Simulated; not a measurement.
# A Si vacancy and N started on a Si site in 4H SiC, 95 atoms, charge +1, part 2 of 4

unnamed code, PAW. Earlier steps stand in the parts before.

## (3) HSE06 on the final geometry

The input, in.yaml:

```yaml
crystal:
  lattice:
    - [9.234204, 0.000000, 0.000000]
    - [0.000000, 10.662740, 0.000000]
    - [0.000000, 0.000000, 10.075947]
  atoms:
    - { symbol: Si, position: [0.003025, 0.999691, 0.501431] }
    - { symbol: Si, position: [0.328342, 0.001958, 0.500837] }
    - { symbol: Si, position: [0.004607, 0.494319, 0.504758] }
    - { symbol: Si, position: [0.667699, 0.000370, 0.500082] }
    - { symbol: Si, position: [0.494179, 0.254079, 0.501272] }
    - { symbol: Si, position: [0.168526, 0.747109, 0.502635] }
    - { symbol: Si, position: [0.833084, 0.251725, 0.500669] }
    - { symbol: Si, position: [0.665690, 0.504836, 0.502206] }
    - { symbol: Si, position: [0.502559, 0.752419, 0.502052] }
    - { symbol: Si, position: [0.838319, 0.749219, 0.500298] }
    - { symbol: Si, position: [0.002724, 0.167276, 0.249203] }
    - { symbol: Si, position: [0.328740, 0.167962, 0.249297] }
    - { symbol: Si, position: [0.167501, 0.408888, 0.253853] }
    - { symbol: Si, position: [0.002386, 0.664296, 0.250192] }
    - { symbol: Si, position: [0.665854, 0.166447, 0.248135] }
    - { symbol: Si, position: [0.502009, 0.416412, 0.249362] }
    - { symbol: Si, position: [0.335108, 0.664437, 0.251570] }
    - { symbol: Si, position: [0.167227, 0.915142, 0.250080] }
    - { symbol: Si, position: [0.833431, 0.416454, 0.249784] }
    - { symbol: Si, position: [0.668168, 0.667128, 0.249777] }
    - { symbol: Si, position: [0.499834, 0.916949, 0.249217] }
    - { symbol: Si, position: [0.834552, 0.916726, 0.249114] }
    - { symbol: Si, position: [0.166331, 0.083493, 0.743598] }
    - { symbol: Si, position: [0.998935, 0.333706, 0.744247] }
    - { symbol: Si, position: [0.500099, 0.083690, 0.749250] }
    - { symbol: Si, position: [0.331960, 0.334832, 0.737927] }
    - { symbol: Si, position: [0.165604, 0.585334, 0.749666] }
    - { symbol: Si, position: [0.000366, 0.834093, 0.751394] }
    - { symbol: Si, position: [0.833094, 0.083947, 0.749884] }
    - { symbol: Si, position: [0.665801, 0.334741, 0.749972] }
    - { symbol: Si, position: [0.500749, 0.585899, 0.748389] }
    - { symbol: Si, position: [0.333821, 0.834070, 0.750827] }
    - { symbol: Si, position: [0.833662, 0.584598, 0.751326] }
    - { symbol: Si, position: [0.668405, 0.834492, 0.750730] }
    - { symbol: Si, position: [0.000604, 0.001079, 0.998756] }
    - { symbol: Si, position: [0.333194, 0.001232, 0.998764] }
    - { symbol: Si, position: [0.166357, 0.249649, 0.995277] }
    - { symbol: Si, position: [0.001145, 0.498877, 0.999787] }
    - { symbol: Si, position: [0.667067, 0.999831, 0.999563] }
    - { symbol: Si, position: [0.498449, 0.249684, 0.997222] }
    - { symbol: Si, position: [0.332146, 0.499133, 0.998488] }
    - { symbol: Si, position: [0.167364, 0.750390, 0.000527] }
    - { symbol: Si, position: [0.833850, 0.249658, 0.998787] }
    - { symbol: Si, position: [0.667344, 0.500481, 0.999641] }
    - { symbol: Si, position: [0.500621, 0.750414, 0.000115] }
    - { symbol: Si, position: [0.834662, 0.750110, 0.001027] }
    - { symbol: N, position: [0.162212, 0.249253, 0.498441] }
    - { symbol: C, position: [0.001426, 0.000513, 0.187460] }
    - { symbol: C, position: [0.332652, 0.000754, 0.187966] }
    - { symbol: C, position: [0.166326, 0.248217, 0.181688] }
    - { symbol: C, position: [0.002449, 0.497179, 0.188917] }
    - { symbol: C, position: [0.667168, 0.999554, 0.186739] }
    - { symbol: C, position: [0.497540, 0.249206, 0.186317] }
    - { symbol: C, position: [0.332190, 0.496806, 0.190235] }
    - { symbol: C, position: [0.168143, 0.748549, 0.188129] }
    - { symbol: C, position: [0.834198, 0.249523, 0.187764] }
    - { symbol: C, position: [0.667939, 0.500599, 0.186502] }
    - { symbol: C, position: [0.500967, 0.749484, 0.187732] }
    - { symbol: C, position: [0.835806, 0.749406, 0.188387] }
    - { symbol: C, position: [0.999241, 0.000080, 0.687171] }
    - { symbol: C, position: [0.333463, 0.000287, 0.686677] }
    - { symbol: C, position: [0.164518, 0.249808, 0.662593] }
    - { symbol: C, position: [0.999497, 0.500846, 0.689017] }
    - { symbol: C, position: [0.667081, 0.000906, 0.686968] }
    - { symbol: C, position: [0.499909, 0.250472, 0.686300] }
    - { symbol: C, position: [0.332748, 0.504304, 0.699048] }
    - { symbol: C, position: [0.166499, 0.751503, 0.688970] }
    - { symbol: C, position: [0.831462, 0.250488, 0.686670] }
    - { symbol: C, position: [0.667248, 0.501643, 0.688546] }
    - { symbol: C, position: [0.501611, 0.752663, 0.688646] }
    - { symbol: C, position: [0.834744, 0.750711, 0.687651] }
    - { symbol: C, position: [0.013258, 0.171512, 0.442846] }
    - { symbol: C, position: [0.310976, 0.176869, 0.443338] }
    - { symbol: C, position: [0.147677, 0.379646, 0.442375] }
    - { symbol: C, position: [0.005682, 0.660394, 0.438523] }
    - { symbol: C, position: [0.664786, 0.166785, 0.436419] }
    - { symbol: C, position: [0.519547, 0.411324, 0.431698] }
    - { symbol: C, position: [0.337316, 0.681139, 0.435703] }
    - { symbol: C, position: [0.166380, 0.914807, 0.438252] }
    - { symbol: C, position: [0.833666, 0.416800, 0.437734] }
    - { symbol: C, position: [0.669713, 0.670284, 0.438030] }
    - { symbol: C, position: [0.498743, 0.922483, 0.437396] }
    - { symbol: C, position: [0.836205, 0.918249, 0.437365] }
    - { symbol: C, position: [0.166782, 0.084883, 0.932589] }
    - { symbol: C, position: [0.001137, 0.332263, 0.933267] }
    - { symbol: C, position: [0.500386, 0.083078, 0.936846] }
    - { symbol: C, position: [0.331000, 0.332692, 0.931039] }
    - { symbol: C, position: [0.166448, 0.584032, 0.939059] }
    - { symbol: C, position: [0.000762, 0.834125, 0.938963] }
    - { symbol: C, position: [0.833420, 0.083415, 0.937450] }
    - { symbol: C, position: [0.666404, 0.333435, 0.938124] }
    - { symbol: C, position: [0.499701, 0.583408, 0.939240] }
    - { symbol: C, position: [0.333811, 0.834086, 0.938798] }
    - { symbol: C, position: [0.834678, 0.583367, 0.938894] }
    - { symbol: C, position: [0.667946, 0.833254, 0.938458] }
  symmetry: { detect: false }
kpoints:
  mp_grid: { grid: [1, 1, 1], shift: [0.25, 0.25, 0.25] }
hamiltonian:
  xc: hse06
total_charge: 1
scf:
  occupations: { method: fermi_dirac, width: 0.01 }
output:
  forces: true
  eigenvalues: true
  populations: true
  charged_corrections: { epsilon: 9.7 }
  eigenstates: { kpoints: [[0.25, 0.25, 0.25]], e_range: [-6.0, 6.0], localisation: true }
```

On the command line:

```sh
> dft run in.yaml --threads 4 --pin off --max-ram 42750MiB --runs-dir r --events-out ev --progress --plain --backend cuda --devices 0, --max-vram 37GiB
```

What it wrote:

```text
Pseudopotentials: kind: paw
Functional definition: HSE06
  parameter a = 0.25
  parameter omega = 0.11/bohr
  exchange = pbe_x - a*pbe_x_sr(omega) + a*exact_x_sr(omega)
  correlation = pbe_c
Crystal: 95 atoms, lattice volume = 992.097 Å³
Basis set: ecut = 420 eV, 19405 PW (Γ), exchange–correlation on 128×144×144 points (8 copies of the dense FFT grid, shifted against one another)
Bands: 285, of which v1, the nominal top of the filled ones, is band 190 counted from 1 (189 counted from 0)
Symmetry: 1 space group operations
k-points: 1
Non-local potential: Si, projectors of the file, l = 0: 2, l = 1: 2, l = 2: 2
Non-local potential: N, projectors of the file, l = 0: 2, l = 1: 2, l = 2: 1
Non-local potential: C, projectors of the file, l = 0: 2, l = 1: 2, l = 2: 1
PAW form: soft (Blöchl's): semilocal exchange-correlation on the pseudo side does not see the compensation charge
PAW frozen core: Si, regenerated for the run's functional, and the local potential with it (the file was generated under x = pbe(κ = 0.804, μ = 0.2195149727645171), c = pbe(β = 0.06672455060314922))
PAW frozen core: N, regenerated for the run's functional, and the local potential with it (the file was generated under x = pbe(κ = 0.804, μ = 0.2195149727645171), c = pbe(β = 0.06672455060314922))
PAW frozen core: C, regenerated for the run's functional, and the local potential with it (the file was generated under x = pbe(κ = 0.804, μ = 0.2195149727645171), c = pbe(β = 0.06672455060314922))
PAW one-centre angular grid: Si, 110 points (default); XC on 64 Gauss nodes
PAW one-centre angular grid: N, 110 points (default); XC on 64 Gauss nodes
PAW one-centre angular grid: C, 110 points (default); XC on 64 Gauss nodes
Initial density: superposition of atomic densities (neutral atoms scaled as one to the charged cell's electrons: chi_scale 0, normalization atom), corrected by the library's trained network
Initial wavefunctions: pseudopotential atomic-orbital guess
Functional: x = pbe(κ = 0.804, μ = 0.2195149727645171), c = pbe(β = 0.06672455060314922), warm-up for x = pbe(κ = 0.804, μ = 0.2195149727645171) + 0.25 (exact − pbe) at short range (hse, ω = 0.20786987370883472 Å⁻¹), c = pbe(β = 0.06672455060314922); HSE06 as pw.x's `hse` composes it (authors' and Libxc's form: `xc: wpbeh`)
SCF iter   1: F=—  HF=-41693.748429 eV  |F-HF|=—  |Δ(HF+E_count)|=         —  Δρ=1.11e-2  dr2=4.07e0  ethr=1.77e-3  ⟨swp⟩=12.0  Hψ=1647  notcnv=0
preconditioner: auto → none  [insulator: Δε(μ)=0.297 eV  Ē_g=11.804 eV  σ=0.010 eV  W_gap=1.00  n_scr=218 (ndim 8)  ℏωp=23.0 eV  f_vac=0.000  D(μ)=0.00/eV (n_scr^D=0)]
SCF iter   2: F=—  HF=-41693.134490 eV  |F-HF|=—  |Δ(HF+E_count)|=   6.14e-1  Δρ=5.18e-3  dr2=4.09e-1  ethr=1.07e-3  ⟨swp⟩=5.0  Hψ=712  notcnv=0
SCF iter   3: F=—  HF=-41693.105818 eV  |F-HF|=—  |Δ(HF+E_count)|=   2.87e-2  Δρ=2.25e-3  dr2=7.73e-2  ethr=1.08e-4  ⟨swp⟩=8.0  Hψ=817  notcnv=0  defer=7
SCF iter   4: F=—  HF=-41693.101291 eV  |F-HF|=—  |Δ(HF+E_count)|=   4.53e-3  Δρ=9.22e-4  dr2=9.47e-3  ethr=2.03e-5  ⟨swp⟩=9.0  Hψ=692  notcnv=0  defer=14
SCF iter   5: F=—  HF=-41693.100948 eV  |F-HF|=—  |Δ(HF+E_count)|=   3.43e-4  Δρ=4.07e-4  dr2=1.95e-3  ethr=2.49e-6  ⟨swp⟩=8.0  Hψ=892  notcnv=0  defer=16
SCF iter   6: F=—  HF=-41693.100931 eV  |F-HF|=—  |Δ(HF+E_count)|=   1.66e-5  Δρ=1.23e-4  dr2=2.40e-4  ethr=5.13e-7  ⟨swp⟩=5.0  Hψ=525  notcnv=0  defer=11
SCF iter   7: F=—  HF=-41693.100936 eV  |F-HF|=—  |Δ(HF+E_count)|=   4.89e-6  Δρ=4.97e-5  dr2=2.72e-5  ethr=6.32e-8  ⟨swp⟩=6.0  Hψ=540  notcnv=0  defer=7
SCF iter   8: F=—  HF=-41693.100939 eV  |F-HF|=—  |Δ(HF+E_count)|=   2.83e-6  Δρ=1.40e-5  dr2=3.88e-6  ethr=7.17e-9  ⟨swp⟩=6.0  Hψ=620  notcnv=0  defer=7
SCF iter   9: F=-41693.100938 eV  HF=-41693.100939 eV  |F-HF|=7.35e-7  |Δ(HF+E_count)|=   1.81e-7  Δρ=6.14e-6  dr2=8.75e-7  ethr=1.02e-9  ⟨swp⟩=6.0  Hψ=511  notcnv=0  defer=4
SCF 1 stopped early in 9 iterations: F = -41693.100938 eV  dr2 = 8.75e-7
Initial density: handed on by an earlier stage of this run
Initial wavefunctions: those handed on with the density
Functional: x = pbe(κ = 0.804, μ = 0.2195149727645171) + 0.25 (exact − pbe) at short range (hse, ω = 0.20786987370883472 Å⁻¹), c = pbe(β = 0.06672455060314922); HSE06 as pw.x's `hse` composes it (authors' and Libxc's form: `xc: wpbeh`)
Exchange kernel: α = 0.2500, screened, ω = 0.2079 Å⁻¹, Wigner–Seitz truncation, v(0) = 902.1759 eV·Å³, q-mesh 1×1×1, nearest image of the exchange supercell L = 9.23 Å, pair-density grid 45×54×48, without the augmentation charges, whose exchange is taken in its separable form (sized by the pseudopotential files, 64×72×72 at the most)
Frozen-core exchange: fock
SCF iter   1: F=—  HF=-41720.658829 eV  |F-HF|=—  |Δ(HF+E_count)|=         —  Δρ=6.22e-3  dr2=2.59e-1  ethr=2.30e-9  ⟨swp⟩=17.0  Hψ=2525  notcnv=0
preconditioner: auto → none  [insulator: Δε(μ)=0.520 eV  Ē_g=13.571 eV  σ=0.010 eV  W_gap=1.00  n_scr=218 (ndim 8)  ℏωp=23.0 eV  f_vac=0.000  D(μ)=0.00/eV (n_scr^D=0)]
SCF iter   2: F=—  HF=-41720.587435 eV  |F-HF|=—  |Δ(HF+E_count)|=   7.14e-2  Δρ=3.62e-3  dr2=2.31e-1  ethr=2.30e-9  ⟨swp⟩=6.0  Hψ=1527  notcnv=0
SCF iter   3: F=—  HF=-41720.697435 eV  |F-HF|=—  |Δ(HF+E_count)|=   1.10e-1  Δρ=7.32e-3  dr2=1.56e0  ethr=2.30e-9  ⟨swp⟩=7.0  Hψ=1586  notcnv=0  recentre
SCF iter   4: F=—  HF=-41720.569498 eV  |F-HF|=—  |Δ(HF+E_count)|=   1.28e-1  Δρ=2.60e-3  dr2=2.10e-1  ethr=2.30e-9  ⟨swp⟩=7.0  Hψ=1570  notcnv=0
SCF iter   5: F=—  HF=-41720.555582 eV  |F-HF|=—  |Δ(HF+E_count)|=   1.39e-2  Δρ=4.15e-4  dr2=1.55e-2  ethr=2.30e-9  ⟨swp⟩=6.0  Hψ=1338  notcnv=0
SCF iter   6: F=—  HF=-41720.688679 eV  |F-HF|=—  |Δ(HF+E_count)|=   1.33e-1  Δρ=8.23e-4  dr2=7.02e-3  ethr=2.30e-9  ⟨swp⟩=8.0  Hψ=1573  notcnv=0
SCF iter   7: F=—  HF=-41720.687460 eV  |F-HF|=—  |Δ(HF+E_count)|=   1.22e-3  Δρ=3.25e-4  dr2=9.89e-4  ethr=2.30e-9  ⟨swp⟩=5.0  Hψ=1012  notcnv=0
SCF iter   8: F=—  HF=-41720.687232 eV  |F-HF|=—  |Δ(HF+E_count)|=   2.27e-4  Δρ=1.14e-4  dr2=8.65e-4  ethr=2.30e-9  ⟨swp⟩=5.0  Hψ=862  notcnv=0
SCF iter   9: F=—  HF=-41720.689874 eV  |F-HF|=—  |Δ(HF+E_count)|=   2.64e-3  Δρ=2.91e-4  dr2=1.70e-3  ethr=2.30e-9  ⟨swp⟩=6.0  Hψ=1263  notcnv=0
SCF iter  10: F=—  HF=-41720.689706 eV  |F-HF|=—  |Δ(HF+E_count)|=   1.68e-4  Δρ=5.46e-5  dr2=8.59e-5  ethr=2.30e-9  ⟨swp⟩=5.0  Hψ=813  notcnv=0
SCF iter  11: F=—  HF=-41720.689846 eV  |F-HF|=—  |Δ(HF+E_count)|=   1.40e-4  Δρ=9.22e-5  dr2=1.71e-4  ethr=2.30e-9  ⟨swp⟩=6.0  Hψ=845  notcnv=0
SCF iter  12: F=—  HF=-41720.689857 eV  |F-HF|=—  |Δ(HF+E_count)|=   1.08e-5  Δρ=9.15e-5  dr2=1.78e-4  ethr=2.30e-9  ⟨swp⟩=6.0  Hψ=632  notcnv=0
SCF iter  13: F=—  HF=-41720.689830 eV  |F-HF|=—  |Δ(HF+E_count)|=   2.68e-5  Δρ=6.90e-5  dr2=1.45e-4  ethr=2.30e-9  ⟨swp⟩=6.0  Hψ=804  notcnv=0
SCF iter  14: F=-41720.689828 eV  HF=-41720.689846 eV  |F-HF|=1.75e-5  |Δ(HF+E_count)|=   1.55e-5  Δρ=2.84e-5  dr2=4.06e-5  ethr=2.30e-9  ⟨swp⟩=7.0  Hψ=653  notcnv=0
SCF 2 stopped early in 14 iterations: F = -41720.689828 eV  dr2 = 4.06e-5
  Residual-converged pass: ⟨swp⟩=4.0  Hψ=668  notcnv=0  max |occ|·‖R‖ = 5.8e-6 eV (tolerance 6.7e-6 eV)  dr2=4.06e-5  dr2_onsite=1.00e-7  max |Δocc| = 4.4e-18
[... from here the SCF cycle lines were not kept, up to the last twenty ...]
hybrid outer 1: dexx = +1.476e-1 eV, tail = 1.04e-4 eV
SCF iter   1: F=—  HF=-41720.689151 eV  |F-HF|=—  |Δ(HF+E_count)|=         —  Δρ=2.91e-5  dr2=3.16e-5  ethr=1.37e-7  ⟨swp⟩=11.0  Hψ=693  notcnv=0
preconditioner: auto → none  [insulator: Δε(μ)=0.526 eV  Ē_g=13.581 eV  σ=0.010 eV  W_gap=1.00  n_scr=218 (ndim 8)  ℏωp=23.0 eV  f_vac=0.000  D(μ)=0.00/eV (n_scr^D=0)]
SCF iter   2: F=—  HF=-41720.689160 eV  |F-HF|=—  |Δ(HF+E_count)|=   9.01e-6  Δρ=4.57e-5  dr2=8.83e-5  ethr=5.21e-9  ⟨swp⟩=6.0  Hψ=637  notcnv=0
SCF iter   3: F=—  HF=-41720.689149 eV  |F-HF|=—  |Δ(HF+E_count)|=   1.02e-5  Δρ=4.40e-5  dr2=6.70e-5  ethr=5.21e-9  ⟨swp⟩=5.0  Hψ=552  notcnv=0
SCF iter   4: F=—  HF=-41720.689154 eV  |F-HF|=—  |Δ(HF+E_count)|=   4.39e-6  Δρ=2.08e-5  dr2=1.52e-5  ethr=5.21e-9  ⟨swp⟩=5.0  Hψ=490  notcnv=0  defer=1
SCF iter   5: F=—  HF=-41720.689154 eV  |F-HF|=—  |Δ(HF+E_count)|=   1.49e-7  Δρ=8.65e-6  dr2=1.75e-6  ethr=3.27e-9  ⟨swp⟩=4.0  Hψ=481  notcnv=0  defer=2
SCF iter   6: F=—  HF=-41720.689154 eV  |F-HF|=—  |Δ(HF+E_count)|=   4.40e-8  Δρ=4.97e-6  dr2=8.70e-7  ethr=3.74e-10  ⟨swp⟩=6.0  Hψ=576  notcnv=0  defer=8
iter 7 solved again at ethr=1.01e-11 eV; its pass at ethr=1.86e-10 eV (dr2=3.83e-8 eV) is discarded
SCF iter   7: F=—  HF=-41720.689154 eV  |F-HF|=—  |Δ(HF+E_count)|=   7.21e-9  Δρ=1.72e-6  dr2=4.37e-8  ethr=1.01e-11  ⟨swp⟩=6.0  Hψ=1218  notcnv=0  defer=5
SCF iter   8: F=-41720.689154 eV  HF=-41720.689154 eV  |F-HF|=6.09e-9  |Δ(HF+E_count)|=   3.75e-9  Δρ=8.52e-7  dr2=1.00e-8  ethr=1.01e-11  ⟨swp⟩=5.0  Hψ=525  notcnv=0  defer=12
SCF 3 converged in 8 iterations: F = -41720.689154 eV  dr2 = 1.00e-8
  Residual-converged pass: ⟨swp⟩=3.0  Hψ=499  notcnv=0  max |occ|·‖R‖ = 2.6e-6 eV (tolerance 2.8e-6 eV)  dr2=1.04e-8  dr2_onsite=1.24e-10  max |Δocc| = 1.2e-20
hybrid outer 2: dexx = +8.664e-6 eV, tail = 2.15e-8 eV, Δε = 9.35e-4 eV (about 1.90e-5 eV left of the loop's levels), ΔF = 7.16e-3 eV/Å (tail 5.26e-4)
WARN: the filled states extend beyond the cell (their overlap across the Brillouin zone is 0.187, against 0 in a metal and nearly 1 for localised states). With one k-point a hybrid's gap, moments and forces can then be wrong. Use a denser k-mesh, or a larger cell for a defect
NSCF: frozen V_eff on 1 k-points
hybrid SCF converged: 2 outer / 22 inner (+9 warm-up), last move |dexx| = 8.66e-6 eV, tail = 2.15e-8 eV
Stability not checked: this state was not tested for a lower state beside it, because the functional holds exact exchange (a hybrid, or Hartree-Fock), whose exchange loop this test does not read (fock_operator; see scf.lower_state_search)
Free energy (F): -41720.689154 eV
Harris-Foulkes:  -41720.689154 eV  (|F-HF|=6.09e-9)
Internal energy: -41720.689154 eV  (E = F + TS)
E sigma→0 (E₀):  -41720.689154 eV
Fermi energy:    9.556046 eV
--- Per-component energies (eV) ---
  E_band       = 776.037514
  E_kinetic    = 6493.507248
  E_local      = -5454.526194  (includes V_loc(G=0)·N_el)
  E_nonlocal   = 2418.578132
  E_hartree    = 1706.390010
  E_xc         = -4049.712629
  E_vxc        = -4195.051280  (∫ρ·V_xc dr)
  E_exx        = -723.120261  (= α·E_x^exact, valence–valence)
  E_paw        = -28706.352110  (= ΣΔE_a)
  E_vpaw       = -453.011503  (= ΣTr[D̂ρ^β])
  E_aug_tail   = 0.000676  (compensation charges beyond the density's cutoff)
  E_ewald      = -13401.886044
  E_core_change = -3.567974  (= ΣΔE_core)
  E_smearing   = -0.000000  (= −TS)
  E_closure    = -0.000009  (closes the sum)
  E_deformation_potential = 17.696198  (in the stress; not in F)
  Σ components = -41720.689154   (vs F -41720.689154, Δ=-7.28e-12)
--- Forces (eV/Å), atoms counted from 1 ---
  atom   1  Si     0.04017061    -0.05430107     0.01321237
  atom   2  Si    -0.02303674    -0.05861889     0.03051854
  atom   3  Si    -0.03391264     0.02009243     0.03457888
[... 1 atom left out ...]
  atom   5  Si     0.07716111    -0.03753535     0.02991631
  atom   6  Si    -0.11046733     0.08997363     0.04814823
[... 2 atoms left out ...]
  atom   9  Si     0.11778291     0.08292202     0.04645602
[... 7 atoms left out ...]
  atom  17  Si    -0.01984485    -0.04986390    -0.20417499
[... 8 atoms left out ...]
  atom  26  Si     0.06931670    -0.13074310     0.03332493
  atom  27  Si    -0.09677279     0.09817924     0.06232346
[... 3 atoms left out ...]
  atom  31  Si     0.11416962     0.08389743     0.08314055
[... 15 atoms left out ...]
  atom  47  N     -0.07600166    -0.19183107     0.00371120
[... 14 atoms left out ...]
  atom  62  C      0.01756350     0.06659220     0.05095438
[... 3 atoms left out ...]
  atom  66  C      0.00105959     0.09584745    -0.04428575
[... 6 atoms left out ...]
  atom  73  C      0.06571752     0.00974217    -0.02338871
  atom  74  C     -0.02349085     0.06749760    -0.02959604
[... 2 atoms left out ...]
  atom  77  C      0.03591344    -0.05000025     0.00900596
  atom  78  C     -0.00922799    -0.00327027     0.13216890
[... 17 atoms left out ...]
  max |Σ_I F_I| component: 1.74e-4 eV/Å
--- Charged-cell corrections in eV (Makov–Payne, q = +1.000 e, ε = 9.700) ---
  F (periodic)     = -41720.689154  (uncorrected; the corrections below are reported, never added to it)
  E_corr1          = +0.210028  (monopole, q²α_M/2εL)
  F Makov-Payne    = -41720.479126  (F + E_corr1; no measured alignment; for a localised charge, not one spread in a band: unchecked)
--- Band table (eV) ---
  k-point 0: bands = [... 178 lower levels ..., "7.5176", "7.5992", "7.6857", "7.7356", "7.7886", "7.8787", "7.9667", "8.0243", "8.1550", "8.2303", "8.3934", "9.2933", "9.8188", "10.0625", "11.7755", "12.3807", "12.6046", "12.6616", "12.7015", "12.8791", "12.9857", "13.1860", "13.3348", "13.4168", ... 83 higher levels ...]
--- Löwdin populations: 95 sites ---
  site symbol       q [e]
     0     Si      2.9137
     1     Si      2.9204
     2     Si      2.9113
[... 1 atom left out ...]
     4     Si      2.9186
[... 20 atoms left out ...]
    25     Si      2.9292
[... 20 atoms left out ...]
    46      N      4.8965
[... 14 atoms left out ...]
    61      C      4.6102
[... 3 atoms left out ...]
    65      C      4.7752
[... 6 atoms left out ...]
    72      C      4.6100
    73      C      4.4541
[... 2 atoms left out ...]
    76      C      4.7962
[... 18 atoms left out ...]
  spilling = 0.010194 (of n_electrons = 380.000000)
```

Wall time 29 s (1 × NVIDIA H100 80GB HBM3 with 4 threads of AMD EPYC 7R13, shared host); peak host memory 3 GiB.

The program warns that the k points sampled are too few to trust the gap.

At the single k point (¼, ¼, ¼) the filled levels end at 9.293 eV and the empty ones begin at 9.819 eV, a spacing of 0.53 eV.

The states next to the gap (eigenstates.tsv), from the top filled level:

```csv
level (eV),spin,filling,atoms sharing it,main element,its share,largest atom
0.00,both,2.00,9.8,C,0.83,C74 (0.23)
0.53,both,0.00,6.1,C,0.83,C78 (0.28)
0.77,both,0.00,6.4,C,0.84,C77 (0.27)
```

The largest force by HSE06 is 0.21 eV/Å, on Si17: the geometry is not this level's minimum.

(Part 2 of 4 ends here.)
